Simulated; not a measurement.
# Filling a hard-walled sphere of radius 3.78 bohr*, with a point charge of +1 at the centre, 28 to 32 electrons, part 2 of 2

a radial solver, non-relativistic spin-polarised Kohn-Sham, PBEsol, spherically averaged shells. Earlier steps stand in the parts before.

## (5) Electron number 31

Trying: add 1f down. Settings of this run:

```ini
kind = hard wall
xc = PBESOL
radius = 3.78  # bohr
z = 1  # e
electrons = 31
background = 0  # e
configuration = 1s2 1p6 1d10 2s(up 1, down 0) 1f(up 7, down 5)
```

Results of the run (chosen fields of its result record, rounded):

```text
{
  "status": "converged",
  "energy_total [hartree]": 178.958936,
  "energy_kinetic [hartree]": 44.8556,
  "energy_external [hartree]": -12.40319,
  "energy_hartree [hartree]": 161.5053,
  "energy_xc [hartree]": -14.9988,
  "energy_background [hartree]": 0.0,
  "orbitals [level, occupation, hartree, mean radius in bohr]": [
    ["1s up", 1, 10.2516, 2.54188],
    ["1p up", 3, 10.438, 2.69701],
    ["1d up", 5, 10.7407, 2.7777],
    ["2s up", 1, 11.1504, 1.38603],
    ["1f up", 7, 11.1567, 2.84177],
    ["1s down", 1, 10.2842, 2.58734],
    ["1p down", 3, 10.4615, 2.7005],
    ["1d down", 5, 10.7631, 2.77723],
    ["1f down", 5, 11.1793, 2.84077]
  ],
  "r2_mean [bohr^2]": 7.743422,
  "mag [bohr magneton]": 3,
  "err": 1.9e-09
}
```

Trying: add 2s down. Changed: configuration = 1s2 1p6 1d10 2s2 1f(up 7, down 4).

Result:

```text
{
  "status": "converged",
  "energy_total [hartree]": 179.121009,
  "energy_kinetic [hartree]": 44.6114,
  "energy_external [hartree]": -12.92977,
  "energy_hartree [hartree]": 162.3347,
  "energy_xc [hartree]": -14.89534,
  "energy_background [hartree]": 0.0,
  "orbitals [level, occupation, hartree, mean radius in bohr]": [
    ["1s up", 1, 10.2876, 2.6209],
    ["1p up", 3, 10.4587, 2.71933],
    ["1d up", 5, 10.7551, 2.78911],
    ["2s up", 1, 11.3982, 1.43445],
    ["1f up", 7, 11.1671, 2.84852],
    ["1s down", 1, 10.3156, 2.61136],
    ["1p down", 3, 10.4885, 2.71516],
    ["1d down", 5, 10.7861, 2.78675],
    ["2s down", 1, 11.4039, 1.4353],
    ["1f down", 4, 11.1989, 2.8471]
  ],
  "r2_mean [bohr^2]": 7.632405,
  "mag [bohr magneton]": 3,
  "err": 3.3e-10
}
```

Trying: add 1g up. Changed: configuration = 1s2 1p6 1d10 2s(up 1, down 0) 1f(up 7, down 4) 1g(up 1, down 0).

Result:

```text
{
  "status": "converged",
  "energy_total [hartree]": 179.447618,
  "energy_kinetic [hartree]": 45.43547,
  "energy_external [hartree]": -12.398,
  "energy_hartree [hartree]": 161.4415,
  "energy_xc [hartree]": -15.03134,
  "energy_background [hartree]": 0.0,
  "orbitals [level, occupation, hartree, mean radius in bohr]": [
    ["1s up", 1, 10.241, 2.54502],
    ["1p up", 3, 10.4268, 2.69806],
    ["1d up", 5, 10.7293, 2.77825],
    ["2s up", 1, 11.1443, 1.38427],
    ["1f up", 7, 11.1451, 2.84206],
    ["1g up", 1, 11.6668, 2.89585],
    ["1s down", 1, 10.2912, 2.5814],
    ["1p down", 3, 10.4697, 2.69768],
    ["1d down", 5, 10.772, 2.77548],
    ["1f down", 4, 11.1888, 2.83959]
  ],
  "r2_mean [bohr^2]": 7.74986,
  "mag [bohr magneton]": 5,
  "err": 1.1e-09
}
```

Trying: move 1f down to 2s down: the same state as a run above.

Trying: move 1f up to 1f down. Changed: configuration = 1s2 1p6 1d10 2s(up 1, down 0) 1f(up 6, down 6).

Result:

```text
{
  "status": "converged",
  "energy_total [hartree]": 178.971081,
  "energy_kinetic [hartree]": 44.85829,
  "energy_external [hartree]": -12.4037,
  "energy_hartree [hartree]": 161.5038,
  "energy_xc [hartree]": -14.98733,
  "energy_background [hartree]": 0.0,
  "orbitals [level, occupation, hartree, mean radius in bohr]": [
    ["1s up", 1, 10.26, 2.53716],
    ["1p up", 3, 10.4473, 2.69547],
    ["1d up", 5, 10.7505, 2.77689],
    ["2s up", 1, 11.1523, 1.38838],
    ["1f up", 6, 11.1668, 2.8413],
    ["1s down", 1, 10.2749, 2.59099],
    ["1p down", 3, 10.4516, 2.70204],
    ["1d down", 5, 10.7527, 2.77811],
    ["1f down", 6, 11.1685, 2.8413]
  ],
  "r2_mean [bohr^2]": 7.743609,
  "mag [bohr magneton]": 1,
  "err": 1.6e-09
}
```

| candidate | configuration | above the lowest (hartree*) |
| --- | --- | --- |
| add 1f down | 1s2 1p6 1d10 2s(up 1, down 0) 1f(up 7, down 5) | lowest |
| add 2s down | 1s2 1p6 1d10 2s2 1f(up 7, down 4) | 0.162 |
| add 1g up | 1s2 1p6 1d10 2s(up 1, down 0) 1f(up 7, down 4) 1g(up 1, down 0) | 0.489 |
| move 1f down to 2s down | 1s2 1p6 1d10 2s2 1f(up 7, down 4) | 0.162 |
| move 1f up to 1f down | 1s2 1p6 1d10 2s(up 1, down 0) 1f(up 6, down 6) | 0.0121 |

The series goes on from 1s2 1p6 1d10 2s(up 1, down 0) 1f(up 7, down 5).

## (6) 32 electrons

Trying: add 1f down. Settings of this run:

```ini
kind = hard wall
xc = PBESOL
radius = 3.78  # bohr
z = 1  # e
electrons = 32
background = 0  # e
configuration = 1s2 1p6 1d10 2s(up 1, down 0) 1f(up 7, down 6)
```

Results of the run (chosen fields of its result record, rounded):

```text
{
  "status": "converged",
  "energy_total [hartree]": 190.292283,
  "energy_kinetic [hartree]": 47.00318,
  "energy_external [hartree]": -12.73284,
  "energy_hartree [hartree]": 171.652,
  "energy_xc [hartree]": -15.63002,
  "energy_background [hartree]": 0.0,
  "orbitals [level, occupation, hartree, mean radius in bohr]": [
    ["1s up", 1, 10.5759, 2.55274],
    ["1p up", 3, 10.7603, 2.70375],
    ["1d up", 5, 11.0614, 2.783],
    ["2s up", 1, 11.4787, 1.38099],
    ["1f up", 7, 11.4756, 2.84612],
    ["1s down", 1, 10.599, 2.60078],
    ["1p down", 3, 10.774, 2.70878],
    ["1d down", 5, 11.0734, 2.78345],
    ["1f down", 6, 11.4874, 2.84569]
  ],
  "r2_mean [bohr^2]": 7.788871,
  "mag [bohr magneton]": 2,
  "err": 7.5e-10
}
```

Trying: add 2s down. Changed: configuration = 1s2 1p6 1d10 2s2 1f(up 7, down 5).

Result:

```text
{
  "status": "converged",
  "energy_total [hartree]": 190.473774,
  "energy_kinetic [hartree]": 46.75897,
  "energy_external [hartree]": -13.25946,
  "energy_hartree [hartree]": 172.4901,
  "energy_xc [hartree]": -15.51584,
  "energy_background [hartree]": 0.0,
  "orbitals [level, occupation, hartree, mean radius in bohr]": [
    ["1s up", 1, 10.6113, 2.62995],
    ["1p up", 3, 10.7809, 2.72579],
    ["1d up", 5, 11.0757, 2.79432],
    ["2s up", 1, 11.7277, 1.43139],
    ["1f up", 7, 11.486, 2.85284],
    ["1s down", 1, 10.6297, 2.62397],
    ["1p down", 3, 10.8004, 2.72316],
    ["1d down", 5, 11.0959, 2.79283],
    ["2s down", 1, 11.7313, 1.4317],
    ["1f down", 5, 11.5067, 2.85195]
  ],
  "r2_mean [bohr^2]": 7.68037,
  "mag [bohr magneton]": 2,
  "err": 3.8e-10
}
```

Trying: add 1g up. Changed: configuration = 1s2 1p6 1d10 2s(up 1, down 0) 1f(up 7, down 5) 1g(up 1, down 0).

Result:

```text
{
  "status": "converged",
  "energy_total [hartree]": 190.790214,
  "energy_kinetic [hartree]": 47.58179,
  "energy_external [hartree]": -12.7276,
  "energy_hartree [hartree]": 171.5876,
  "energy_xc [hartree]": -15.65157,
  "energy_background [hartree]": 0.0,
  "orbitals [level, occupation, hartree, mean radius in bohr]": [
    ["1s up", 1, 10.5654, 2.55581],
    ["1p up", 3, 10.7492, 2.70479],
    ["1d up", 5, 11.05, 2.78354],
    ["2s up", 1, 11.4726, 1.37928],
    ["1f up", 7, 11.464, 2.84643],
    ["1g up", 1, 11.984, 2.89952],
    ["1s down", 1, 10.6057, 2.59534],
    ["1p down", 3, 10.7817, 2.70617],
    ["1d down", 5, 11.0818, 2.78182],
    ["1f down", 5, 11.4964, 2.8446]
  ],
  "r2_mean [bohr^2]": 7.795054,
  "mag [bohr magneton]": 4,
  "err": 5.8e-10
}
```

Trying: move 2s up to 1f down. Changed: configuration = 1s2 1p6 1d10 1f14.

Result:

```text
{
  "status": "converged",
  "energy_total [hartree]": 190.361123,
  "energy_kinetic [hartree]": 47.06479,
  "energy_external [hartree]": -12.06068,
  "energy_hartree [hartree]": 171.0559,
  "energy_xc [hartree]": -15.69884,
  "energy_background [hartree]": 0.0,
  "orbitals [level, occupation, hartree, mean radius in bohr]": [
    ["1s up", 1, 10.5499, 2.49919],
    ["1p up", 3, 10.7446, 2.68559],
    ["1d up", 5, 11.0507, 2.77261],
    ["1f up", 7, 11.4686, 2.83961],
    ["1s down", 1, 10.5499, 2.49919],
    ["1p down", 3, 10.7446, 2.68559],
    ["1d down", 5, 11.0507, 2.77261],
    ["1f down", 7, 11.4686, 2.83961]
  ],
  "r2_mean [bohr^2]": 7.892402,
  "mag [bohr magneton]": 0,
  "err": 1.7e-09
}
```

| candidate | configuration | above the lowest (hartree*) |
| --- | --- | --- |
| add 1f down | 1s2 1p6 1d10 2s(up 1, down 0) 1f(up 7, down 6) | lowest |
| add 2s down | 1s2 1p6 1d10 2s2 1f(up 7, down 5) | 0.181 |
| add 1g up | 1s2 1p6 1d10 2s(up 1, down 0) 1f(up 7, down 5) 1g(up 1, down 0) | 0.498 |
| move 2s up to 1f down | 1s2 1p6 1d10 1f14 | 0.0688 |

The series goes on from 1s2 1p6 1d10 2s(up 1, down 0) 1f(up 7, down 6).

## (7) The series side by side

| N | configuration | unpaired | chemical potential (hartree*) | addition energy (hartree*) | rms radius (bohr*) |
| --- | --- | --- | --- | --- | --- |
| 28 | 1s2 1p6 1d10 2s(up 1, down 0) 1f(up 7, down 2) | 6 | 10.10 | 0.307 | 2.76 |
| 29 | 1s2 1p6 1d10 2s(up 1, down 0) 1f(up 7, down 3) | 5 | 10.41 | 0.308 | 2.77 |
| 30 | 1s2 1p6 1d10 2s(up 1, down 0) 1f(up 7, down 4) | 4 | 10.72 | 0.308 | 2.77 |
| 31 | 1s2 1p6 1d10 2s(up 1, down 0) 1f(up 7, down 5) | 3 | 11.03 | 0.308 | 2.78 |
| 32 | 1s2 1p6 1d10 2s(up 1, down 0) 1f(up 7, down 6) | 2 | 11.33 | - | 2.79 |

Chemical potential E(N) - E(N-1); addition energy E(N+1) + E(N-1) - 2E(N).

Density of N = 32:

r (bohr*), 4πr² × density and a bar:
```
     0.11       0.06 
     0.39       0.42 
     0.68       0.71 #
     0.96       0.87 #
     1.24       1.08 #
     1.52       1.74 ##
     1.80       3.53 ####
     2.08       7.46 ########
     2.37      14.23 ###############
     2.65      22.78 ########################
     2.93      28.24 ##############################
     3.21      23.51 #########################
     3.49       8.89 #########
     3.78       0.01
```

## (8) Summary of results

The summary covers parts 1 to 2.

| quantity | value |
| --- | --- |
| closed shells at N | none in this range |
| most unpaired electrons | 6 at N = 28 |
| configuration at N = 32 | 1s2 1p6 1d10 2s(up 1, down 0) 1f(up 7, down 6) |

**Reading.** Among the lowest states kept at each count, up to 6 electrons are unpaired (N = 28), since exchange favours parallel spins. The model keeps every shell spherical, so real clusters and dots, which can deform, may order levels otherwise.
